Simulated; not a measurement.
# Sr4TaIr: one candidate structure, part 2 of 3

Aim: relax Sr4TaIr from this start, RbAlF4 type (P4/mmm, No. 123), and see where it ends.

DFT PBE, scalar-relativistic, plane waves, PAW. Earlier steps stand in the parts before.

## (4) The relaxation

input.yaml

```yaml
crystal:
  lattice:
    - [5.4766997879, 0.0, 0.0]
    - [0.0, 5.4766997879, 0.0]
    - [0.0, 0.0, 9.5813499519]
  atoms:
    - { symbol: Sr, position: [0.5, 0.0, 0.0] }
    - { symbol: Sr, position: [0.0, 0.5, 0.0] }
    - { symbol: Sr, position: [0.0, 0.0, 0.323106344] }
    - { symbol: Sr, position: [0.0, 0.0, 0.676893656] }
    - { symbol: Ta, position: [0.0, 0.0, 0.0] }
    - { symbol: Ir, position: [0.5, 0.5, 0.5] }
basis:
  ecutwfc: 420
kpoints:
  mp_grid: { grid: [8, 8, 4] }
hamiltonian:
  xc: pbe
scf:
  occupations: { method: gaussian, width: 0.1 }
output:
  forces: true
  stress: true
  eigenvalues: true
relax:
  adjacent_minimum: "off"
  f_tol: 0.01
  max_steps: 80
  cell: { stress_tol: 0.05 }
```

The run is started by

```sh
$ dft run input.yaml --threads 1 --pin off --max-ram 2560MiB --backend cpu --events-out ev --progress --plain --runs-dir out
```

Output:

```text
Warning: RAYON_NUM_THREADS=1 ignored (pool sized by the plan → 1); use --threads N
Engine: dft, aarch64-unknown-linux-gnu
Pseudopotentials: kind: paw
Pseudopotential: Sr, paw, valence charge 10, recommended cutoff 420 eV (normal), Sr.paw
Pseudopotential: Ta, paw, valence charge 13, recommended cutoff 420 eV (normal), Ta.paw
Pseudopotential: Ir, paw, valence charge 17, recommended cutoff 420 eV (normal), Ir.paw
Functional definition: PBE
  parameter kappa = 0.804
  parameter beta = 0.06672455060314922
  exchange = pbe_x(kappa = kappa, mu = beta*pi^2/3)
  correlation = pbe_c(beta = beta)
Crystal: 6 atoms, lattice volume = 287.385 Å³
Basis set: ecut = 420 eV, 5573 PW (Γ), exchange–correlation on 80×80×144 points (8 copies of the dense FFT grid, shifted against one another)
Bands: 42, of which v1, the nominal top of the filled ones, is band 35 counted from 1 (34 counted from 0)
Symmetry: 16 space group operations
Space group: P4/mmm (ITA 123), of the structure as read, at distance tolerance 6.6e-5 Å
k-points: 45 of 256
Non-local potential: Sr, projectors of the file, l = 0: 3, l = 1: 2, l = 2: 2
Non-local potential: Ta, projectors of the file, l = 0: 3, l = 1: 2, l = 2: 2, l = 3: 1
Non-local potential: Ir, projectors of the file, l = 0: 3, l = 1: 2, l = 2: 2, l = 3: 1
PAW form: soft (Blöchl's): semilocal exchange-correlation on the pseudo side does not see the compensation charge
PAW one-centre angular grid: Sr, 110 points (default); XC on 64 Gauss nodes
PAW one-centre angular grid: Ta, 590 points (default); XC on 64 Gauss nodes
PAW one-centre angular grid: Ir, 590 points (default); XC on 64 Gauss nodes
Initial density: superposition of atomic densities (neutral atoms: chi_scale 0, normalization atom), corrected by the library's trained network
Initial wavefunctions: pseudopotential atomic-orbital guess
Functional: x = pbe(κ = 0.804, μ = 0.2195149727645171), c = pbe(β = 0.06672455060314922)
SCF iter   1: F=—  HF=-36033.488172 eV  |F-HF|=—  |Δ(HF+E_count)|=         —  Δρ=1.37e-2  dr2=9.27e-1  ethr=1.77e-3  ⟨swp⟩=8.9  Hψ=9229  notcnv=0
preconditioner: auto → Kerker (q_TF=auto, 2.156 Å⁻¹)  [metal: Δε(μ)=0.012 eV  Ē_g=1.793 eV  σ=0.100 eV  W_gap=0.07  n_scr=46 (ndim 8)  ℏωp=10.3 eV  f_vac=0.000  D(μ)=16.73/eV (n_scr^D=168)]
SCF iter   2: F=—  HF=-36033.438200 eV  |F-HF|=—  |Δ(HF+E_count)|=   5.00e-2  Δρ=6.64e-3  dr2=1.28e-1  ethr=1.32e-3  ⟨swp⟩=1.1  Hψ=2253  notcnv=0
SCF iter   3: F=—  HF=-36033.430245 eV  |F-HF|=—  |Δ(HF+E_count)|=   7.96e-3  Δρ=2.96e-3  dr2=3.35e-2  ethr=1.83e-4  ⟨swp⟩=1.0  Hψ=1851  notcnv=0
SCF iter   4: F=—  HF=-36033.427708 eV  |F-HF|=—  |Δ(HF+E_count)|=   2.54e-3  Δρ=1.51e-3  dr2=1.65e-2  ethr=4.79e-5  ⟨swp⟩=1.0  Hψ=1849  notcnv=0
SCF iter   5: F=—  HF=-36033.426187 eV  |F-HF|=—  |Δ(HF+E_count)|=   1.52e-3  Δρ=5.83e-4  dr2=1.72e-3  ethr=2.35e-5  ⟨swp⟩=2.0  Hψ=2283  notcnv=0  defer=2
SCF iter   6: F=—  HF=-36033.426191 eV  |F-HF|=—  |Δ(HF+E_count)|=   3.48e-6  Δρ=2.39e-4  dr2=2.77e-4  ethr=2.46e-6  ⟨swp⟩=2.0  Hψ=2042  notcnv=0  defer=2
SCF iter   7: F=—  HF=-36033.426196 eV  |F-HF|=—  |Δ(HF+E_count)|=   4.65e-6  Δρ=4.30e-5  dr2=9.15e-6  ethr=3.95e-7  ⟨swp⟩=1.6  Hψ=1905  notcnv=0  defer=2
SCF iter   8: F=—  HF=-36033.426140 eV  |F-HF|=—  |Δ(HF+E_count)|=   5.52e-5  Δρ=1.36e-5  dr2=1.05e-6  ethr=1.31e-8  ⟨swp⟩=2.6  Hψ=2694  notcnv=0  defer=18
SCF iter   9: F=—  HF=-36033.426141 eV  |F-HF|=—  |Δ(HF+E_count)|=   4.74e-7  Δρ=5.87e-6  dr2=1.83e-7  ethr=1.50e-9  ⟨swp⟩=2.0  Hψ=2419  notcnv=0  defer=18
SCF iter  10: F=-36033.426141 eV  HF=-36033.426141 eV  |F-HF|=1.32e-8  |Δ(HF+E_count)|=   3.69e-8  Δρ=2.31e-6  dr2=3.55e-8  ethr=1.43e-10  ⟨swp⟩=11.8  Hψ=8414  notcnv=0
SCF 1 converged in 10 iterations: F = -36033.426141 eV  dr2 = 3.55e-8
relax step   1: F+E_penalty+E_count = -36033.42614085 eV  Δ(F+E_penalty+E_count) = +0.000e0 eV  max|allowed force component| = 3.869e-2 eV/Å  Δτ_max = 0.0000 Å  P = -0.078 GPa  Ω = 287.385 Å³  (10 SCF iters, dr2 threshold 1.00e-7 eV, accepted)
Crystal: 6 atoms, lattice volume = 286.594 Å³
Initial density: handed on by an earlier stage of this run
Initial wavefunctions: those handed on with the density
iter 1 solved again at ethr=6.11e-5 eV; its pass at ethr=3.10e-3 eV (dr2=4.27e-2 eV) is discarded
SCF iter   1: F=—  HF=-36033.427752 eV  |F-HF|=—  |Δ(HF+E_count)|=         —  Δρ=1.74e-3  dr2=4.30e-2  ethr=6.11e-5  ⟨swp⟩=1.0  Hψ=6742  notcnv=0
preconditioner: auto → Kerker (q_TF=auto, 2.157 Å⁻¹)  [metal: Δε(μ)=0.002 eV  Ē_g=1.815 eV  σ=0.100 eV  W_gap=0.01  n_scr=46 (ndim 8)  ℏωp=10.3 eV  f_vac=0.000  D(μ)=17.38/eV (n_scr^D=170)]
SCF iter   2: F=—  HF=-36033.427226 eV  |F-HF|=—  |Δ(HF+E_count)|=   5.26e-4  Δρ=6.33e-4  dr2=4.89e-3  ethr=6.11e-5  ⟨swp⟩=1.0  Hψ=1890  notcnv=0
SCF iter   3: F=—  HF=-36033.427153 eV  |F-HF|=—  |Δ(HF+E_count)|=   7.28e-5  Δρ=2.51e-4  dr2=2.58e-4  ethr=6.99e-6  ⟨swp⟩=1.0  Hψ=1890  notcnv=0
SCF iter   4: F=—  HF=-36033.427151 eV  |F-HF|=—  |Δ(HF+E_count)|=   2.59e-6  Δρ=1.33e-4  dr2=3.16e-5  ethr=3.69e-7  ⟨swp⟩=1.0  Hψ=1891  notcnv=0
SCF iter   5: F=—  HF=-36033.427084 eV  |F-HF|=—  |Δ(HF+E_count)|=   6.69e-5  Δρ=2.59e-5  dr2=2.78e-6  ethr=4.51e-8  ⟨swp⟩=2.0  Hψ=2200  notcnv=0
SCF iter   6: F=—  HF=-36033.427084 eV  |F-HF|=—  |Δ(HF+E_count)|=   2.18e-7  Δρ=1.13e-5  dr2=9.46e-7  ethr=3.97e-9  ⟨swp⟩=2.0  Hψ=2347  notcnv=0
SCF iter   7: F=-36033.427084 eV  HF=-36033.427084 eV  |F-HF|=2.68e-8  |Δ(HF+E_count)|=   2.00e-8  Δρ=3.07e-6  dr2=7.12e-8  ethr=1.34e-10  ⟨swp⟩=5.4  Hψ=8881  notcnv=0
SCF 2 converged in 7 iterations: F = -36033.427084 eV  dr2 = 7.12e-8
relax step   2: F+E_penalty+E_count = -36033.42708404 eV  Δ(F+E_penalty+E_count) = -9.432e-4 eV  max|allowed force component| = 3.034e-2 eV/Å  Δτ_max = 0.0027 Å  P = -0.051 GPa  Ω = 286.594 Å³  energy of the carried Pulay correction = +3.384e-5 eV  (7 SCF iters, dr2 threshold 9.36e-8 eV, accepted)
Crystal: 6 atoms, lattice volume = 285.088 Å³
Basis set: ecut = 420 eV, 5541 PW (Γ), exchange–correlation on 80×80×144 points (8 copies of the dense FFT grid, shifted against one another)
iter 1 solved again at ethr=1.25e-4 eV; its pass at ethr=3.10e-3 eV (dr2=8.72e-2 eV) is discarded
SCF iter   1: F=—  HF=-36033.429943 eV  |F-HF|=—  |Δ(HF+E_count)|=         —  Δρ=2.56e-3  dr2=8.76e-2  ethr=1.25e-4  ⟨swp⟩=1.9  Hψ=8034  notcnv=0
preconditioner: auto → Kerker (q_TF=auto, 2.159 Å⁻¹)  [metal: Δε(μ)=0.003 eV  Ē_g=1.822 eV  σ=0.100 eV  W_gap=0.02  n_scr=46 (ndim 8)  ℏωp=10.3 eV  f_vac=0.000  D(μ)=17.19/eV (n_scr^D=170)]
SCF iter   2: F=—  HF=-36033.428453 eV  |F-HF|=—  |Δ(HF+E_count)|=   1.49e-3  Δρ=9.50e-4  dr2=1.04e-2  ethr=1.25e-4  ⟨swp⟩=1.0  Hψ=1890  notcnv=0
SCF iter   3: F=—  HF=-36033.428178 eV  |F-HF|=—  |Δ(HF+E_count)|=   2.75e-4  Δρ=3.93e-4  dr2=7.07e-4  ethr=1.49e-5  ⟨swp⟩=1.0  Hψ=1890  notcnv=0
SCF iter   4: F=—  HF=-36033.428142 eV  |F-HF|=—  |Δ(HF+E_count)|=   3.57e-5  Δρ=2.26e-4  dr2=1.07e-4  ethr=1.01e-6  ⟨swp⟩=1.9  Hψ=3159  notcnv=0
SCF iter   5: F=—  HF=-36033.428128 eV  |F-HF|=—  |Δ(HF+E_count)|=   1.43e-5  Δρ=4.23e-5  dr2=1.54e-5  ethr=1.53e-7  ⟨swp⟩=1.5  Hψ=1999  notcnv=0
SCF iter   6: F=—  HF=-36033.428072 eV  |F-HF|=—  |Δ(HF+E_count)|=   5.59e-5  Δρ=2.51e-5  dr2=4.07e-6  ethr=2.20e-8  ⟨swp⟩=2.0  Hψ=2274  notcnv=0
SCF iter   7: F=—  HF=-36033.428072 eV  |F-HF|=—  |Δ(HF+E_count)|=   8.36e-8  Δρ=1.11e-5  dr2=8.21e-7  ethr=5.81e-9  ⟨swp⟩=1.4  Hψ=1921  notcnv=0
SCF iter   8: F=—  HF=-36033.428072 eV  |F-HF|=—  |Δ(HF+E_count)|=   4.80e-9  Δρ=2.82e-6  dr2=6.41e-8  ethr=1.17e-9  ⟨swp⟩=2.0  Hψ=2277  notcnv=0
SCF iter   9: F=-36033.428072 eV  HF=-36033.428072 eV  |F-HF|=8.02e-9  |Δ(HF+E_count)|=   7.81e-9  Δρ=1.20e-6  dr2=1.23e-8  ethr=8.22e-11  ⟨swp⟩=5.9  Hψ=7340  notcnv=0
SCF 3 converged in 9 iterations: F = -36033.428072 eV  dr2 = 1.23e-8
relax step   3: F+E_penalty+E_count = -36033.42807212 eV  Δ(F+E_penalty+E_count) = -9.881e-4 eV  max|allowed force component| = 1.344e-2 eV/Å  Δτ_max = 0.0095 Å  P = -0.011 GPa  Ω = 285.088 Å³  energy of the carried Pulay correction = +9.851e-5 eV  (9 SCF iters, dr2 threshold 5.75e-8 eV, accepted)
Crystal: 6 atoms, lattice volume = 284.684 Å³
iter 1 solved again at ethr=5.33e-5 eV; its pass at ethr=3.10e-3 eV (dr2=3.73e-2 eV) is discarded
SCF iter   1: F=—  HF=-36033.428835 eV  |F-HF|=—  |Δ(HF+E_count)|=         —  Δρ=1.59e-3  dr2=3.76e-2  ethr=5.33e-5  ⟨swp⟩=1.0  Hψ=6741  notcnv=0
preconditioner: auto → Kerker (q_TF=auto, 2.159 Å⁻¹)  [metal: Δε(μ)=0.001 eV  Ē_g=1.826 eV  σ=0.100 eV  W_gap=0.01  n_scr=46 (ndim 8)  ℏωp=10.3 eV  f_vac=0.000  D(μ)=16.94/eV (n_scr^D=170)]
SCF iter   2: F=—  HF=-36033.428227 eV  |F-HF|=—  |Δ(HF+E_count)|=   6.08e-4  Δρ=5.36e-4  dr2=3.87e-3  ethr=5.33e-5  ⟨swp⟩=1.0  Hψ=1890  notcnv=0
SCF iter   3: F=—  HF=-36033.428162 eV  |F-HF|=—  |Δ(HF+E_count)|=   6.48e-5  Δρ=1.98e-4  dr2=1.64e-4  ethr=5.53e-6  ⟨swp⟩=1.0  Hψ=1890  notcnv=0
SCF iter   4: F=—  HF=-36033.428165 eV  |F-HF|=—  |Δ(HF+E_count)|=   2.55e-6  Δρ=1.06e-4  dr2=1.55e-5  ethr=2.35e-7  ⟨swp⟩=1.1  Hψ=1895  notcnv=0
SCF iter   5: F=—  HF=-36033.428154 eV  |F-HF|=—  |Δ(HF+E_count)|=   1.09e-5  Δρ=1.57e-5  dr2=1.02e-6  ethr=2.22e-8  ⟨swp⟩=2.0  Hψ=2219  notcnv=0
SCF iter   6: F=—  HF=-36033.428097 eV  |F-HF|=—  |Δ(HF+E_count)|=   5.65e-5  Δρ=6.95e-6  dr2=5.50e-7  ethr=1.46e-9  ⟨swp⟩=2.0  Hψ=2420  notcnv=0
SCF iter   7: F=—  HF=-36033.428097 eV  |F-HF|=—  |Δ(HF+E_count)|=   1.85e-8  Δρ=1.51e-6  dr2=2.41e-8  ethr=7.85e-10  ⟨swp⟩=2.0  Hψ=2110  notcnv=0
SCF iter   8: F=-36033.428097 eV  HF=-36033.428097 eV  |F-HF|=1.73e-9  |Δ(HF+E_count)|=   5.65e-9  Δρ=7.94e-7  dr2=4.42e-9  ethr=1.61e-11  ⟨swp⟩=6.2  Hψ=7730  notcnv=0
SCF 4 converged in 8 iterations: F = -36033.428097 eV  dr2 = 4.42e-9
relax step   4: F+E_penalty+E_count = -36033.42809725 eV  Δ(F+E_penalty+E_count) = -2.513e-5 eV  max|allowed force component| = 8.162e-3 eV/Å  Δτ_max = 0.0025 Å  P = +0.016 GPa  Ω = 284.684 Å³  energy of the carried Pulay correction = +1.159e-4 eV  (8 SCF iters, dr2 threshold 1.13e-8 eV, accepted)
Initial wavefunctions: pseudopotential atomic-orbital guess (no wavefunctions were taken with the density)
iter 1 solved again at ethr=1.51e-5 eV; its pass at ethr=3.10e-3 eV (dr2=1.05e-2 eV) is discarded
SCF iter   1: F=—  HF=-36033.428027 eV  |F-HF|=—  |Δ(HF+E_count)|=         —  Δρ=1.96e-5  dr2=3.99e-7  ethr=1.51e-5  ⟨swp⟩=3.0  Hψ=12692  notcnv=0
eigensolver tolerance schedule: the retry pair's looser diagonalisation over-reported the residual by 26398.01 of it (diagonalisation noise at an unbounded share of the residual, at the tolerance the schedule requests for it); recorded, not acted on — ethr = c·dr2/N_el stays at c = 1.0e-1
preconditioner: auto → Kerker (q_TF=auto, 2.159 Å⁻¹)  [metal: Δε(μ)=0.004 eV  Ē_g=1.836 eV  σ=0.100 eV  W_gap=0.02  n_scr=46 (ndim 8)  ℏωp=10.3 eV  f_vac=0.000  D(μ)=16.47/eV (n_scr^D=148)]
SCF iter   2: F=—  HF=-36033.427979 eV  |F-HF|=—  |Δ(HF+E_count)|=   4.81e-5  Δρ=1.04e-5  dr2=1.39e-7  ethr=5.70e-10  ⟨swp⟩=4.0  Hψ=5577  notcnv=0
SCF iter   3: F=—  HF=-36033.427981 eV  |F-HF|=—  |Δ(HF+E_count)|=   2.64e-6  Δρ=6.74e-6  dr2=4.04e-8  ethr=1.99e-10  ⟨swp⟩=1.0  Hψ=1890  notcnv=0
SCF iter   4: F=—  HF=-36033.427983 eV  |F-HF|=—  |Δ(HF+E_count)|=   2.09e-6  Δρ=1.58e-6  dr2=7.55e-9  ethr=5.77e-11  ⟨swp⟩=2.5  Hψ=2938  notcnv=0
SCF iter   5: F=—  HF=-36033.427983 eV  |F-HF|=—  |Δ(HF+E_count)|=  5.68e-10  Δρ=6.32e-7  dr2=2.43e-9  ethr=1.08e-11  ⟨swp⟩=1.0  Hψ=1891  notcnv=0
SCF iter   6: F=—  HF=-36033.427983 eV  |F-HF|=—  |Δ(HF+E_count)|=  2.11e-10  Δρ=3.21e-7  dr2=5.47e-10  ethr=3.47e-12  ⟨swp⟩=1.0  Hψ=1892  notcnv=0
SCF iter   7: F=-36033.427983 eV  HF=-36033.427983 eV  |F-HF|=0.00e0  |Δ(HF+E_count)|=  7.42e-10  Δρ=8.47e-8  dr2=3.01e-11  ethr=1.00e-12  ⟨swp⟩=5.8  Hψ=8892  notcnv=0
SCF 5 converged in 7 iterations: F = -36033.427983 eV  dr2 = 3.01e-11
relax step   5: F+E_penalty+E_count = -36033.42798333 eV  Δ(F+E_penalty+E_count) = +1.139e-4 eV  max|allowed force component| = 8.164e-3 eV/Å  Δτ_max = 0.0000 Å  P = +0.016 GPa  Ω = 284.684 Å³  stress off target by 1.61e-2 GPa  SCF on the basis re-selected at this cell (its energy is not comparable with the rows above)  (7 SCF iters)
basis re-selected at this cell: Δ(F+E_penalty+E_count) = +1.139e-4 eV, ΔP = +0.000 GPa vs the last step (what re-selecting the basis moved, of the pressure what is left beyond the Pulay correction that the steps carried, after the strain that the cell walked since its last selection, with what the two solves' SCF thresholds leave and, on support functions, any second-order correction that the steps lacked; it is no measure of the basis error at this ecutwfc). This SCF's stress stands 1.61e-2 GPa from its target on what of the cell is left free (relax.cell.stress_tol is 5.00e-2 GPa) and its largest allowed force component is 8.16e-3 eV/Å (relax.f_tol is 1.00e-2 eV/Å): within both
SCF converged after 7 iterations
Free energy (F): -36033.427983 eV
Harris-Foulkes:  -36033.427983 eV  (|F-HF|=0.00e0)
Internal energy: -36033.345624 eV  (E = F + TS)
E sigma→0 (E₀):  -36033.386804 eV
Entropy (-TS):   -0.082360 eV (-13.727 meV/atom)
Fermi energy:    5.080427 eV
--- Per-component energies (eV) ---
  E_band       = -1164.601442
  E_kinetic    = 1968.227261
  E_local      = -7478.250465  (includes V_loc(G=0)·N_el)
  E_nonlocal   = 901.567746
  E_hartree    = 2545.478049
  E_xc         = -1169.469153
  E_vxc        = -1138.655897  (∫ρ·V_xc dr)
  E_paw        = -28400.145764  (= ΣΔE_a)
  E_vpaw       = -508.446348  (= ΣTr[D̂ρ^β])
  E_aug_tail   = 0.000210  (compensation charges beyond the density's cutoff)
  E_ewald      = -4400.753507
  E_smearing   = -0.082360  (= −TS)
  E_closure    = -0.000000  (closes the sum)
  Σ components = -36033.427983   (vs F -36033.427983, Δ=0.00e0)
--- Forces (eV/Å), atoms counted from 1 ---
  atom   1  Sr     0.00000000     0.00000000     0.00000000
  atom   2  Sr     0.00000000     0.00000000     0.00000000
  atom   3  Sr     0.00000000     0.00000000     0.00816412
  atom   4  Sr     0.00000000     0.00000000    -0.00816412
  atom   5  Ta    -0.00000000    -0.00000000     0.00000000
  atom   6  Ir     0.00000000     0.00000000     0.00000000
  max |Σ_I F_I| component: 5.66e-29 eV/Å
--- Stress (GPa, compression-positive) ---
        0.016126       0.000000       0.000000
        0.000000       0.016126       0.000000
        0.000000       0.000000       0.014923
  P = ⅓ Tr σ = 0.0157 GPa (0.157 kbar)
--- Band table (eV; the first three rows and the last of 45) ---
  k-point 0: bands = ["-84.8958", "-61.7526", "-41.8744", "-41.7750", "-41.7750", "-31.0821", "-31.0417", "-30.0054", "-29.9685", "-28.4963", "-28.4963", "-28.3446", "-13.3344", "-13.0533", "-13.0533", "-13.0010", "-13.0010", "-12.8935", "-12.2348", "-12.2348", "-12.0507", "-11.9921", "-11.9812", "-11.9812", "1.6317", "2.9764", "3.7032", "4.2651", "4.2651", "4.5635", "4.6790", "4.6919", "4.7177", "4.8502", "4.8751", "4.9167", "4.9167", "5.5283", "6.9615", "6.9615", "7.0520", "7.2187"]
  k-point 1: bands = ["-84.8958", "-61.7526", "-41.8744", "-41.7750", "-41.7750", "-31.0833", "-31.0405", "-30.0054", "-29.9685", "-28.4963", "-28.4963", "-28.3447", "-13.3260", "-13.0528", "-13.0528", "-13.0014", "-13.0014", "-12.9017", "-12.2348", "-12.2348", "-12.0521", "-11.9921", "-11.9812", "-11.9812", "1.7225", "2.8085", "3.7039", "4.2506", "4.2506", "4.5762", "4.6839", "4.7022", "4.7334", "4.8486", "4.9112", "4.9112", "5.0392", "5.6740", "6.9078", "7.0866", "7.1282", "7.1282"]
  k-point 2: bands = ["-84.8958", "-61.7526", "-41.8744", "-41.7750", "-41.7750", "-31.0845", "-31.0392", "-30.0054", "-29.9685", "-28.4963", "-28.4963", "-28.3447", "-13.3174", "-13.0524", "-13.0524", "-13.0019", "-13.0019", "-12.9102", "-12.2347", "-12.2347", "-12.0535", "-11.9921", "-11.9811", "-11.9811", "1.8418", "2.6218", "3.7045", "4.2363", "4.2363", "4.5914", "4.6734", "4.6976", "4.7712", "4.8470", "4.9062", "4.9062", "5.2860", "5.8669", "6.3059", "7.1399", "7.1532", "7.4309"]
  k-point 44: bands = ["-84.8958", "-61.7526", "-41.8744", "-41.7750", "-41.7750", "-31.0843", "-31.0390", "-30.1005", "-30.1005", "-28.3443", "-28.3364", "-28.3364", "-13.3127", "-13.0610", "-13.0610", "-13.0053", "-13.0053", "-12.9284", "-12.5595", "-12.2672", "-12.2654", "-12.0316", "-12.0316", "-11.9065", "3.9613", "4.0117", "4.2308", "4.6702", "4.6702", "4.9151", "5.0858", "5.1290", "5.1290", "5.1313", "5.1661", "5.1661", "5.2072", "5.9603", "5.9603", "6.8897", "6.9091", "6.9531"]
--- Relaxed structure (4 steps of the walk, 4 accepted, 1 SCFs on fresh bases) ---
  F+E_penalty+E_count = -36033.42798333 eV   max|allowed force component| = 8.164e-3 eV/Å   (the final SCF, on the basis selected at the relaxed cell)
  cell:  # Å, volume = 284.6844 Å³
    - [5.44494836473537, 2.1977279323612223e-34, 0.0]
    - [2.1977279323612223e-34, 5.44494836473537, 0.0]
    - [0.0, 0.0, 9.602319346658199]
  atoms:
    - { symbol: Sr, position: [0.5, -2.0147121564151733e-36, 7.54383726669264e-21] }
    - { symbol: Sr, position: [9.556146069178338e-35, 0.5, 7.54383726669264e-21] }
    - { symbol: Sr, position: [-3.5761140776369353e-35, 4.304157788705145e-36, 0.3241170047765177] }
    - { symbol: Sr, position: [-3.5761140776369353e-35, 4.578891264579942e-36, 0.6758829952234822] }
    - { symbol: Ta, position: [-1.268352880288644e-35, 7.326226023327909e-37, 7.54383726669264e-21] }
    - { symbol: Ir, position: [0.5, 0.5, 0.5] }
```

It took 3.2 min on 1 thread of Arm Neoverse V1, shared host; peak memory 0.73 GiB.

Step by step:

```
step  energy from step 1 (eV/cell)  largest force component (eV/Å)  pressure (GPa)  volume (Å³)
   1                        0.0000                          0.0387           -0.08       287.39
   2                       -0.0009                          0.0303           -0.05       286.59
   3                       -0.0019                          0.0134           -0.01       285.09
   4                       -0.0020                          0.0082            0.02       284.68
   5                       -0.0018                          0.0082            0.02       284.68
```

Step 1 is the start. Step 5 repeats the geometry before it on a plane-wave basis chosen anew for that cell, so its energy need not be comparable with the rows above.

|  | before | after | change |
| --- | --- | --- | --- |
| a (Å) | 5.477 | 5.445 | -0.6 % |
| b (Å) | 5.477 | 5.445 | -0.6 % |
| c (Å) | 9.581 | 9.602 | +0.2 % |
| volume (Å³/atom) | 47.90 | 47.45 | -0.9 % |
| shortest distance (Å) | 2.738 | 2.722 | -0.6 % |
| space group (0.01 Å) | P4/mmm | P4/mmm | same |

The run keeps the 16 symmetry operations of the start, so it could not have lowered the symmetry.

[end of part 2 of 3]
